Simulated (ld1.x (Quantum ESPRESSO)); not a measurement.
# A TM potential for Co, from input to tests

Task: generate the file, and judge it by its errors in other configurations, its logarithmic derivatives, its ghosts and its cutoff.

Program: ld1.x (Quantum ESPRESSO) 7.5. Reference atom: PBEsol, scalar-relativistic, spherical and spin-unpolarised. All values are calculated.

## (1) The design

The settings as typed:

| Quantity | Value |
| --- | --- |
| element | cobalt (Co, Z = 27) |
| type | norm-conserving Troullier–Martins (Kleinman–Bylander form) |
| frozen core | [Ar] |
| valence charge | 9 |
| reference configuration | 3d7 4s2 4p0 |
| partial waves | 4s (bound): rc 2.20 bohr; 3d (bound): rc 1.15 bohr; 4p (bound, empty): rc 3.25 bohr |
| local potential | the p channel |
| core correction | not asked for |

The nodes and maxima of the atom's own shells, from an earlier all-electron run, set the scale for the radii.

All-electron outer shells of the reference configuration (PBEsol, scalar-relativistic, ld1.x):

```
shell  level (eV)  outermost node (bohr)  outermost maximum (bohr)
   3s     -102.14                   0.31                      0.66
   3p      -65.51                   0.28                      0.68
   3d       -8.23                      –                      0.66
   4s       -5.49                   0.96                      2.32
   4p       -1.25                   1.05                      3.21
```

## (2) The generation run

Co.in

```
 &input
   title='Co', zed=27., rel=1, dft='PBESOL', iswitch=3,
   config='[Ar] 3d7 4s2 4p0',
   nld=3, rlderiv=3.55, eminld=-3.0, emaxld=5.0, deld=0.02
 /
 &inputp
   pseudotype=2, tm=.true., lloc=1,
   nlcc=.false.,
   file_pseudopw='Co.UPF', file_wfcaegen='ae.wfc', file_wfcncgen='nc.wfc', file_beta='beta', file_chi='chi'
 /
3
4S  1  0   2.00   0.00  2.20  2.20  0.0
3D  3  2   7.00   0.00  1.15  1.15  0.0
4P  2  1   0.00   0.00  3.25  3.25  0.0
 &test
   configts(1)='3d7 4s2 4p0'
 /
```

Run with:

```console
$ ld1.x < Co.in > Co.out
```

What the program wrote to Co.out (without the banner and most projector matrices):

```text
     Program LD1 v.7.5
     --------------------------- All-electron run ----------------------------

     Co
     scalar relativistic calculation

     atomic number is 27.00
     dft =PBESOL   lsd =0 sic =0 latt =0  beta=0.20 tr2=1.0E-14
     Exchange-correlation= PBESOL
                           (   1   4  10   8   0   0   0)
     mesh =1193 r(mesh) =  99.89935 a.u. xmin = -7.00 dx = 0.01250
     1 Ry =  13.60569312 eV, c = 137.03599908

     n l     nl                  e(Ry)          e(Ha)          e(eV)
     1 0     1S 1( 2.00)      -557.5279      -278.7639     -7585.5535
     2 0     2S 1( 2.00)       -66.0073       -33.0036      -898.0745
     2 1     2P 1( 6.00)       -56.5538       -28.2769      -769.4538
     3 0     3S 1( 2.00)        -7.5070        -3.7535      -102.1374
     3 1     3P 1( 6.00)        -4.8149        -2.4075       -65.5103
     3 2     3D 1( 7.00)        -0.6049        -0.3024        -8.2295
     4 0     4S 1( 2.00)        -0.4034        -0.2017        -5.4889
     4 1     4P 1( 0.00)        -0.0917        -0.0458        -1.2473

     final scf error:  1.3E-15 reached in  29 iterations

     Etot =   -2783.805460 Ry,   -1391.902730 Ha,  -37875.602796 eV

     Ekin =    2819.428734 Ry,    1409.714367 Ha,   38360.282133 eV
     Encl =   -6671.587230 Ry,   -3335.793615 Ha,  -90771.568499 eV
     Eh   =    1184.439232 Ry,     592.219616 Ha,   16115.116720 eV
     Exc  =    -116.086195 Ry,     -58.043098 Ha,   -1579.433151 eV

     normalization and overlap integrals

     s(1S/1S) =  1.000000  <r> =   0.0562  <r2> =    0.0043  r(max) =   0.0366
     s(2S/2S) =  1.000000  <r> =   0.2557  <r2> =    0.0772  r(max) =   0.2131
     s(2P/2P) =  1.000000  <r> =   0.2251  <r2> =    0.0622  r(max) =   0.1723
     s(3S/3S) =  1.000000  <r> =   0.7743  <r2> =    0.6927  r(max) =   0.6648
     s(3P/3P) =  1.000000  <r> =   0.8165  <r2> =    0.7877  r(max) =   0.6816
     s(3D/3D) =  1.000000  <r> =   1.0715  <r2> =    1.5579  r(max) =   0.6648
     s(4S/4S) =  1.000000  <r> =   2.8807  <r2> =    9.6862  r(max) =   2.3202
     s(4P/4P) =  1.000000  <r> =   4.3669  <r2> =   23.2167  r(max) =   3.2113

     ------------------------ End of All-electron run ------------------------

     --------------------- Generating NC pseudopotential ---------------------

      Generating local pot.: lloc=1, matching radius rcloc =   3.2500

      Wfc   4S  rcut= 2.180  Using Troullier-Martins method

      Wfc   3D  rcut= 1.138  Using Troullier-Martins method

     ------------------- End of pseudopotential generation -------------------

     [... the all-electron block is printed once more ...]


     Computing logarithmic derivative in   3.57131
     Message from routine run_pseudo:
     Warning: convergence not achieved
     Computing logarithmic derivative in   3.57131
     Computing the partial wave expansion
     R is outside the sphere for l=    0 j= 0.00
       no projector for channel:   1
     R is outside the sphere for l=    2 j= 0.00

     ---------------------- Testing the pseudopotential ----------------------

     Co
     scalar relativistic calculation

     atomic number is 27.00   valence charge is  9.00
     dft =PBESOL   lsd =0 sic =0 latt =0  beta=0.20 tr2=1.0E-14
     mesh =1193 r(mesh) =  99.89935 xmin = -7.00 dx = 0.01250

     n l     nl             e AE (Ry)        e PS (Ry)    De AE-PS (Ry)
     3 2     3D   1( 7.00)       -0.60486       -0.60486        0.00001
     1 0     4S   1( 2.00)       -0.40343       -0.40343        0.00000
     2 1     4P   1( 0.00)       -0.09167       -0.09167        0.00000

     eps = 6.2E-12  iter =201

     Etot =   -2783.805460 Ry,   -1391.902730 Ha,  -37875.602796 eV
     Etotps =   -56.936126 Ry,     -28.468063 Ha,    -774.655463 eV

     Ekin =      97.683651 Ry,      48.841826 Ha,    1329.053781 eV
     Encl =    -103.979598 Ry,     -51.989799 Ha,   -1414.714496 eV
     Ehrt =      54.954097 Ry,      27.477049 Ha,     747.688583 eV
     Ecxc =     -10.036668 Ry,      -5.018334 Ha,    -136.555823 eV
     Epseu=     -95.557609 Ry,     -47.778805 Ha,   -1300.127508 eV

     ---------------------- End of pseudopotential test ----------------------
```

Run time: 3.1 s. Hardware: 1 thread of Neoverse-V1, shared host. This counts the later configuration tests of the new file too.

Partial waves on a coarse radial grid (AE all-electron, PS pseudo):

| r (bohr) | 3d AE | 3d PS | 4s AE | 4s PS |
| --- | --- | --- | --- | --- |
| 0.163 | 0.2230 | 0.0842 | 0.1652 | 0.0210 |
| 0.325 | 0.6310 | 0.4714 | -0.0359 | 0.0441 |
| 0.488 | 0.8784 | 0.8943 | -0.2469 | 0.0720 |
| 0.650 | 0.9514 | 1.0216 | -0.2592 | 0.1069 |
| 0.813 | 0.9219 | 0.9482 | -0.1441 | 0.1521 |
| 0.975 | 0.8470 | 0.8487 | 0.0157 | 0.2091 |
| 1.138 | 0.7572 | 0.7572 | 0.1756 | 0.2787 |
| 1.300 | 0.6681 | 0.6681 | 0.3135 | 0.3568 |
| 1.463 | 0.5849 | 0.5849 | 0.4248 | 0.4374 |
| 1.625 | 0.5109 | 0.5109 | 0.5084 | 0.5101 |
| 1.788 | 0.4454 | 0.4454 | 0.5683 | 0.5680 |
| 1.950 | 0.3887 | 0.3887 | 0.6073 | 0.6073 |
| 2.113 | 0.3391 | 0.3391 | 0.6297 | 0.6297 |
| 2.275 | 0.2963 | 0.2963 | 0.6383 | 0.6383 |
| 2.438 | 0.2588 | 0.2588 | 0.6360 | 0.6360 |
| 2.600 | 0.2265 | 0.2265 | 0.6253 | 0.6253 |
| 2.763 | 0.1981 | 0.1981 | 0.6080 | 0.6080 |
| 2.925 | 0.1735 | 0.1735 | 0.5859 | 0.5859 |
| 3.088 | 0.1518 | 0.1518 | 0.5603 | 0.5603 |
| 3.250 | 0.1330 | 0.1330 | 0.5325 | 0.5325 |
| 3.413 | 0.1164 | 0.1164 | 0.5031 | 0.5031 |
| 3.575 | 0.1020 | 0.1020 | 0.4732 | 0.4732 |
| 3.738 | 0.0893 | 0.0893 | 0.4431 | 0.4431 |
| 3.900 | 0.0782 | 0.0782 | 0.4135 | 0.4135 |
| 4.063 | 0.0685 | 0.0685 | 0.3845 | 0.3845 |
| 4.225 | 0.0600 | 0.0600 | 0.3567 | 0.3567 |

## (3) Testing the new file in other configurations

Co.test.in

```
 &input
   title='Co', zed=27., rel=1, dft='PBESOL', iswitch=2,
   config='[Ar] 3d7 4s2 4p0'
 /
 &test
   file_pseudo='Co.UPF', nconf=8,
   configts(1)='3d7 4s2 4p0',
   configts(2)='3d7 4s1 4p0',
   configts(3)='3d7 4s0 4p0',
   configts(4)='3d6 4s0 4p0',
   configts(5)='3d7 4s1 4p1',
   configts(6)='3d7 4s0 4p2',
   configts(7)='3d7.5 4s1.5 4p0',
   configts(8)='3d6 4s2 4p0'
 /
```

Run with:

```console
$ ld1.x < Co.test.in > Co.test.out
```

Co.test.out, the pseudopotential blocks, each with the warnings that came before it:

```text
     Warning: convergence not achieved
     ---------------------- Testing the pseudopotential ----------------------

     Co
     scalar relativistic calculation

     atomic number is 27.00   valence charge is  9.00
     dft =PBESOL   lsd =0 sic =0 latt =0  beta=0.20 tr2=1.0E-14
     mesh =1193 r(mesh) =  99.89935 xmin = -7.00 dx = 0.01250

     n l     nl             e AE (Ry)        e PS (Ry)    De AE-PS (Ry)
     3 2     3D   1( 7.00)       -0.60486       -0.60486        0.00001
     1 0     4S   1( 2.00)       -0.40343       -0.40343        0.00000
     2 1     4P   1( 0.00)       -0.09167       -0.09167        0.00000

     eps = 1.1E-11  iter =201

     Etot =   -2783.805460 Ry,   -1391.902730 Ha,  -37875.602796 eV
     Etotps =   -56.936126 Ry,     -28.468063 Ha,    -774.655463 eV

     Ekin =      97.683651 Ry,      48.841826 Ha,    1329.053781 eV
     Encl =    -103.979598 Ry,     -51.989799 Ha,   -1414.714496 eV
     Ehrt =      54.954097 Ry,      27.477049 Ha,     747.688583 eV
     Ecxc =     -10.036668 Ry,      -5.018334 Ha,    -136.555823 eV
     Epseu=     -95.557609 Ry,     -47.778805 Ha,   -1300.127507 eV

     ---------------------- End of pseudopotential test ----------------------

     Warning: convergence not achieved
     ---------------------- Testing the pseudopotential ----------------------

     Co
     [...]
     n l     nl             e AE (Ry)        e PS (Ry)    De AE-PS (Ry)
     3 2     3D   1( 7.00)       -1.24860       -1.24679       -0.00181
     1 0     4S   1( 1.00)       -0.93769       -0.93896        0.00128
     2 1     4P   1( 0.00)       -0.54515       -0.54691        0.00176

     eps = 6.0E-12  iter =201

     Etot =   -2783.140642 Ry,   -1391.570321 Ha,  -37866.557492 eV
     Etotps =   -56.270535 Ry,     -28.135268 Ha,    -765.599635 eV
     dEtot_ae =       0.664818 Ry
     dEtot_ps =       0.665591 Ry,   Delta E=      -0.000773 Ry

     [...]
     ---------------------- End of pseudopotential test ----------------------

     Warning: n=3, l=2 expected 0 nodes, found 1
     ---------------------- Testing the pseudopotential ----------------------

     Co
     [...]
     n l     nl             e AE (Ry)        e PS (Ry)    De AE-PS (Ry)
     3 2     3D   1( 7.00)       -1.98701       -1.97645       -0.01056  !
     1 0     4S   1( 0.00)       -1.52376       -1.51844       -0.00532  !
     2 1     4P   1( 0.00)       -1.06215       -1.06315        0.00100

     eps = 7.7E-15  iter = 10

     Etot =   -2781.913433 Ry,   -1390.956717 Ha,  -37849.860468 eV
     Etotps =   -55.043735 Ry,     -27.521867 Ha,    -748.908165 eV
     dEtot_ae =       1.892026 Ry
     dEtot_ps =       1.892391 Ry,   Delta E=      -0.000365 Ry

     [...]
     ---------------------- End of pseudopotential test ----------------------

     ---------------------- Testing the pseudopotential ----------------------

     Co
     [...]
     n l     nl             e AE (Ry)        e PS (Ry)    De AE-PS (Ry)
     3 2     3D   1( 6.00)       -3.31702       -3.38669        0.06967  !
     1 0     4S   1( 0.00)       -2.36080       -2.33078       -0.03002  !
     2 1     4P   1( 0.00)       -1.80280       -1.80685        0.00405

     eps = 1.7E-15  iter =  7

     Etot =   -2779.279464 Ry,   -1389.639732 Ha,  -37814.023495 eV
     Etotps =   -52.382726 Ry,     -26.191363 Ha,    -712.703298 eV
     dEtot_ae =       4.525995 Ry
     dEtot_ps =       4.553400 Ry,   Delta E=      -0.027405 Ry

     [...]
     ---------------------- End of pseudopotential test ----------------------

     Warning: convergence not achieved
     ---------------------- Testing the pseudopotential ----------------------

     Co
     [...]
     n l     nl             e AE (Ry)        e PS (Ry)    De AE-PS (Ry)
     3 2     3D   1( 7.00)       -0.73701       -0.73615       -0.00086
     1 0     4S   1( 1.00)       -0.48757       -0.48753       -0.00003
     2 1     4P   1( 1.00)       -0.15556       -0.15573        0.00017

     eps = 1.3E-11  iter =201

     Etot =   -2783.483325 Ry,   -1391.741663 Ha,  -37871.219934 eV
     Etotps =   -56.613994 Ry,     -28.306997 Ha,    -770.272635 eV
     dEtot_ae =       0.322134 Ry
     dEtot_ps =       0.322132 Ry,   Delta E=       0.000003 Ry

     [...]
     ---------------------- End of pseudopotential test ----------------------

     ---------------------- Testing the pseudopotential ----------------------

     Co
     [...]
     n l     nl             e AE (Ry)        e PS (Ry)    De AE-PS (Ry)
     3 2     3D   1( 7.00)       -0.85050       -0.84680       -0.00370
     1 0     4S   1( 0.00)       -0.55418       -0.55280       -0.00138
     2 1     4P   1( 2.00)       -0.20549       -0.20541       -0.00008

     eps = 9.9E-15  iter = 14

     Etot =   -2783.142810 Ry,   -1391.571405 Ha,  -37866.586990 eV
     Etotps =   -56.274122 Ry,     -28.137061 Ha,    -765.648431 eV
     dEtot_ae =       0.662650 Ry
     dEtot_ps =       0.662005 Ry,   Delta E=       0.000645 Ry

     [...]
     ---------------------- End of pseudopotential test ----------------------

     Warning: convergence not achieved
     ---------------------- Testing the pseudopotential ----------------------

     Co
     [...]
     n l     nl             e AE (Ry)        e PS (Ry)    De AE-PS (Ry)
     3 2     3D   1( 7.50)       -0.44612       -0.42440       -0.02172  !
     1 0     4S   1( 1.50)       -0.36049       -0.36291        0.00242
     2 1     4P   1( 0.00)       -0.07252       -0.07403        0.00151

     eps = 4.1E-12  iter =201

     Etot =   -2783.876374 Ry,   -1391.938187 Ha,  -37876.567637 eV
     Etotps =   -57.000454 Ry,     -28.500227 Ha,    -775.530689 eV
     dEtot_ae =      -0.070914 Ry
     dEtot_ps =      -0.064328 Ry,   Delta E=      -0.006587 Ry

     [...]
     ---------------------- End of pseudopotential test ----------------------

     Warning: convergence not achieved
     ---------------------- Testing the pseudopotential ----------------------

     Co
     [...]
     n l     nl             e AE (Ry)        e PS (Ry)    De AE-PS (Ry)
     3 2     3D   1( 6.00)       -1.67709       -1.76815        0.09106  !
     1 0     4S   1( 2.00)       -1.06994       -1.07113        0.00119
     2 1     4P   1( 0.00)       -0.63440       -0.63807        0.00367

     eps = 3.4E-12  iter =201

     Etot =   -2782.687489 Ry,   -1391.343744 Ha,  -37860.392029 eV
     Etotps =   -55.777801 Ry,     -27.888900 Ha,    -758.895641 eV
     dEtot_ae =       1.117971 Ry
     dEtot_ps =       1.158326 Ry,   Delta E=      -0.040355 Ry

     [...]
     ---------------------- End of pseudopotential test ----------------------
```

Energies count from the reference configuration 3d7 4s2 4p0; the error is all-electron less pseudo. A star marks tests that logged a warning.

| valence configuration | charge | ΔE all-electron (eV) | error AE − PS (meV) |
| --- | --- | --- | --- |
| 3d7 4s1 4p0 * | +1 | 9.045 | -11 |
| 3d7 4s0 4p0 * | +2 | 25.742 | -5.0 |
| 3d6 4s0 4p0 | +3 | 61.579 | -373 |
| 3d7 4s1 4p1 * | 0 | 4.383 | 0.0 |
| 3d7 4s0 4p2 | 0 | 9.016 | +8.8 |
| 3d7.5 4s1.5 4p0 * | 0 | -0.965 | -90 |
| 3d6 4s2 4p0 * | +1 | 15.211 | -549 |

## (4) Logarithmic derivatives

Taken from the files of the generation run. The phase is arctan(r·u′/u) with u = r·R, unwrapped, with energies in Ry. A pole is an energy at which the radial function vanishes at the test radius. The pseudo phase is shifted by a multiple of π to meet the all-electron one at the reference energy. Levels narrower than the energy grid can be missing from the poles. The last column is the largest difference on the grid between −1 and +1 Ry.

```tsv
channel	radius (bohr)	reference (Ry)	poles AE	poles PS	window around the reference with phases within 0.05 rad (Ry)	largest difference near zero (rad)
s	3.57	-0.40	0.04, 3.77	0.05, 4.47	below 1.1	0.021
p	3.57	-0.09	0.71, 4.53	0.69, 3.93	below 1.6	0.008
d	3.57	-0.60	-0.58, 1.92	-0.58, 2.31	below 0.3	0.318
```

Phases (rad) along the scan:

| E (Ry) | d AE | d PS | s AE | s PS |
| --- | --- | --- | --- | --- |
| -3.00 | 1.412 | 1.412 | 1.395 | 1.395 |
| -2.52 | 1.398 | 1.398 | 1.374 | 1.374 |
| -2.04 | 1.380 | 1.380 | 1.344 | 1.344 |
| -1.56 | 1.354 | 1.354 | 1.292 | 1.292 |
| -1.08 | 1.310 | 1.311 | 1.168 | 1.169 |
| -0.60 | -1.375 | -1.375 | 0.311 | 0.313 |
| -0.12 | -1.955 | -1.945 | -1.469 | -1.468 |
| 0.36 | -2.320 | -2.248 | -1.687 | -1.681 |
| 0.84 | -3.886 | -3.568 | -1.841 | -1.821 |
| 1.32 | -4.519 | -4.415 | -2.194 | -2.078 |
| 1.80 | -4.686 | -4.615 | -3.738 | -3.158 |
| 2.28 | -4.784 | -4.708 | -4.419 | -4.261 |
| 2.76 | -4.890 | -4.775 | -4.582 | -4.506 |
| 3.24 | -5.131 | -4.843 | -4.658 | -4.603 |
| 3.72 | -6.636 | -4.949 | -4.708 | -4.657 |
| 4.20 | -7.560 | -5.234 | -4.748 | -4.695 |
| 4.68 | -7.723 | -6.737 | -4.791 | -4.725 |

## (5) Plane-wave convergence, by spherical Bessel functions

A separate test, outside the generator: the pseudo-atom's Hamiltonian at the reference potential is diagonalised in spherical Bessel functions j_l(qr) that vanish at 20 bohr, with q² up to the cutoff.

All-electron valence levels (Ry): 4s -0.4034, 3d -0.6049, 4p -0.0917. The lowest levels of each channel (Ry) by cutoff; the last column sums, over occupied levels, occupation times the distance from the level at 400 Ry. A positive value at high cutoff is not a bound level.

| cutoff (Ry) | s #1 | s #2 | d #1 | p #1 | f #1 | Σ f·Δε (mRy) |
| --- | --- | --- | --- | --- | --- | --- |
| 8 | -7.5053 | -0.3992 | 0.0624 | -0.0916 | 0.1126 | 4679.7 |
| 21 | -8.9341 | -0.4028 | 0.0624 | -0.0917 | 0.1126 | 4672.0 |
| 50 | -9.3137 | -0.4034 | 0.0618 | -0.0917 | 0.1126 | 4666.6 |
| 90 | -9.3177 | -0.4034 | -0.3158 | -0.0917 | 0.1126 | 2023.6 |
| 180 | -9.3179 | -0.4034 | -0.6045 | -0.0917 | 0.1126 | 2.2 |
| 260 | -9.3179 | -0.4034 | -0.6047 | -0.0917 | 0.1126 | 1.0 |
| 350 | -9.3179 | -0.4034 | -0.6048 | -0.0917 | 0.1126 | 0.1 |
| 400 | -9.3179 | -0.4034 | -0.6049 | -0.0917 | 0.1126 | 0.0 |

The sum stays within 10 mRy from 180 Ry and within 1 mRy from 260 Ry. The sum leaves out empty levels, which can need more. Ghost test: ghost state, bound below the all-electron valence or empty levels of the same l: s at -126.8 eV.

## (6) Outcome

| quantity | value |
| --- | --- |
| cutoffs for 10 and 1 mRy, occupied levels | 180 Ry and 260 Ry |
| bound ghosts | s at -126.78 eV |
| largest test error (AE − PS) | -549 meV, for 3d6 4s2 4p0 (one of 6 tests with a warning) |
| largest phase difference near zero energy, channels read | 0.318 rad |

In words: A bound ghost (s) makes it unfit for use: electrons can fall into a state that the atom doesn't have. By total energies transferability is poor: the largest error is 549 meV on 15.2 eV, for 3d6 4s2 4p0. The potential is very hard: the looser tolerance needs 180 Ry. The slowest occupied level is 3d: taken alone it needs 180 Ry to come within 1 mRy, against 21 Ry for 4s. Near zero energy the largest phase difference among the channels read is 0.32 rad, in the d channel. These are tests on the free atom; a crystal test is still owed.
